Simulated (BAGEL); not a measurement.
**HF/STO-3G (density fitting with cc-pvqz-jkfit) run of GeF4 (tetrafluorogermane)**

Aim: the energy change on altering one bond length of GeF4 (tetrafluorogermane) at HF/STO-3G (density fitting with cc-pvqz-jkfit), from 2 runs. 

Program for the calculation: BAGEL 1.2.2.

8 further runs of the same task are left out: 6 that didn't finish, 2 set aside as unsound or not needed.

## 1. The molecule

The species is GeF4 (5 atoms), meant as a singlet with charge 0. SMILES: `[F][Ge]([F])([F])[F]`. Geometry: relaxed at PBE0-D4/def2-TZVP.

Bond lengths: F1–Ge2 1.691 Å, Ge2–F3 1.691 Å, Ge2–F4 1.692 Å, Ge2–F5 1.691 Å. Angles: F1–Ge2–F3 109.5°, F1–Ge2–F4 109.5°, F1–Ge2–F5 109.5°, F3–Ge2–F4 109.5°, F3–Ge2–F5 109.5°, F4–Ge2–F5 109.5°.

## 2. The energy at HF/STO-3G (density fitting with cc-pvqz-jkfit)

input.json reads:

```json
{ "bagel" : [

{
  "title" : "molecule",
  "basis" : "sto-3g",
  "df_basis" : "cc-pvqz-jkfit",
  "angstrom" : true,
  "geometry" : [
    { "atom" : "F", "xyz" : [   -0.454480,    0.095450,    1.626500 ] },
    { "atom" : "Ge", "xyz" : [    0.000000,    0.000000,    0.000000 ] },
    { "atom" : "F", "xyz" : [    1.278170,   -1.095570,   -0.164850 ] },
    { "atom" : "F", "xyz" : [   -1.316060,   -0.525960,   -0.923330 ] },
    { "atom" : "F", "xyz" : [    0.492370,    1.526090,   -0.538320 ] }
  ]
},
{
  "title" : "hf"
},
{
  "title" : "print",
  "file" : "orbitals.molden",
  "orbitals" : true
}

]}
```

Started as:

```console
$ BAGEL_NUM_THREADS=1 BAGEL input.json > input.out
```

Output:

```text
* using 1 threads per process

  ===============================================================
  ===============================================================

  *** Geometry ***

  { "atom" : "F", "xyz" : [     -0.858843,      0.180374,      3.073640 ] },
  { "atom" : "Ge", "xyz" : [      0.000000,      0.000000,      0.000000 ] },
  { "atom" : "F", "xyz" : [      2.415391,     -2.070327,     -0.311521 ] },
  { "atom" : "F", "xyz" : [     -2.486993,     -0.993920,     -1.744841 ] },
  { "atom" : "F", "xyz" : [      0.930444,      2.883892,     -1.017277 ] },

  Number of auxiliary basis functions:      642

  Since a DF basis is specified, we compute 2- and 3-index integrals:
    o Being stored without compression. Storage requirement is 0.007 GB

  Number of basis functions:       38
  Number of electrons      :       68

    * METHOD: MOLECULE                             0.22

  *** RHF ***

  === Nuclear Repulsion ===
   453.5041444937

      * DIIS with orbital gradients will be used.

  === RHF iteration (sto-3g) ===
      0      -2443.81302681          0.01497932           0.04
      1      -2443.94484849          0.00220659           0.04
      2      -2443.94877507          0.00081569           0.04
      3      -2443.94958589          0.00007866           0.04
      4      -2443.94959162          0.00000631           0.04
      5      -2443.94959164          0.00000056           0.04
      6      -2443.94959164          0.00000004           0.04
      7      -2443.94959164          0.00000001           0.04
    * SCF iteration converged.

    * Permanent dipole moment:
           (    0.000001,     0.000009,     0.000001) a.u.

    * METHOD: HF                                   0.39

    * METHOD: PRINT                                0.00

  ===============================================================
```

Wall time 0.74 s (1 thread of Intel Xeon 6975P-C (Granite Rapids), shared host); peak memory 0.095 GiB.

## 3. The distorted shape at the same level

input.json reads:

```json
{ "bagel": [

{
  "title": "molecule",
  "basis": "sto-3g",
  "df_basis": "cc-pvqz-jkfit",
  "angstrom": true,
  "geometry": [
    { "atom": "F", "xyz": [   -0.646188,    0.259770,    1.651225 ] },
    { "atom": "Ge", "xyz": [   -0.191708,    0.164320,    0.024725 ] },
    { "atom": "F", "xyz": [    1.278170,   -1.095570,   -0.164850 ] },
    { "atom": "F", "xyz": [   -1.507768,   -0.361640,   -0.898605 ] },
    { "atom": "F", "xyz": [    0.300662,    1.690410,   -0.513595 ] }
  ]
},
{ "title": "hf", "charge": 0 },
{ "title": "print", "file": "orbitals.molden", "orbitals": true }

]}
```

Started as:

```console
$ BAGEL_NUM_THREADS=1 BAGEL input.json > input.out
```

Output:

```text
* using 1 threads per process

  ===============================================================
  ===============================================================

  *** Geometry ***

  { "atom" : "F", "xyz" : [     -1.221118,      0.490894,      3.120363 ] },
  { "atom" : "Ge", "xyz" : [     -0.362276,      0.310520,      0.046723 ] },
  { "atom" : "F", "xyz" : [      2.415391,     -2.070327,     -0.311521 ] },
  { "atom" : "F", "xyz" : [     -2.849269,     -0.683401,     -1.698117 ] },
  { "atom" : "F", "xyz" : [      0.568169,      3.194412,     -0.970554 ] },

  Number of auxiliary basis functions:      642

  Since a DF basis is specified, we compute 2- and 3-index integrals:
    o Being stored without compression. Storage requirement is 0.007 GB

  Number of basis functions:       38
  Number of electrons      :       68

    * METHOD: MOLECULE                             0.22

  *** RHF ***

  === Nuclear Repulsion ===
   438.4527745204

      * DIIS with orbital gradients will be used.

  === RHF iteration (sto-3g) ===
      0      -2443.74210701          0.01667415           0.04
      1      -2443.90894078          0.00278280           0.04
      2      -2443.91437020          0.00091651           0.04
      3      -2443.91535066          0.00013750           0.04
      4      -2443.91536593          0.00002647           0.04
      5      -2443.91536655          0.00000514           0.03
      6      -2443.91536657          0.00000134           0.04
      7      -2443.91536657          0.00000032           0.04
      8      -2443.91536657          0.00000010           0.04
      9      -2443.91536657          0.00000001           0.04
     10      -2443.91536657          0.00000000           0.04
    * SCF iteration converged.

    * Permanent dipole moment:
           (    0.083470,    -0.071531,    -0.010767) a.u.

    * METHOD: HF                                   0.49

    * METHOD: PRINT                                0.00

  ===============================================================
```

It took 0.86 s on 1 thread of Intel Xeon 6975P-C (Granite Rapids), shared host; peak memory 0.094 GiB.

## 4. Outcome

At HF/STO-3G (density fitting with cc-pvqz-jkfit):

| quantity | value |
| --- | --- |
| first shape: total energy | -2443.94959 Eh |
| first shape: dipole moment | 0.00 D |
| first shape: HOMO energy | -11.26 eV |
| first shape: LUMO energy | 9.53 eV |
| first shape: HOMO–LUMO gap | 20.79 eV |
| distorted shape: total energy | -2443.91537 Eh |
| distorted shape: dipole moment | 0.28 D |
| distorted shape: HOMO energy | -10.30 eV |
| distorted shape: LUMO energy | 7.99 eV |
| distorted shape: HOMO–LUMO gap | 18.28 eV |
| energy change with the Ge2–F3 bond stretched from 1.691 to 1.945 Å | 0.931 eV |

With the Ge2–F3 bond stretched from 1.691 to 1.945 Å the energy rises by 0.93 eV (21.5 kcal/mol). The first shape isn't relaxed at this level, so the change isn't measured from a minimum. The minimal basis adds a large error of its own.
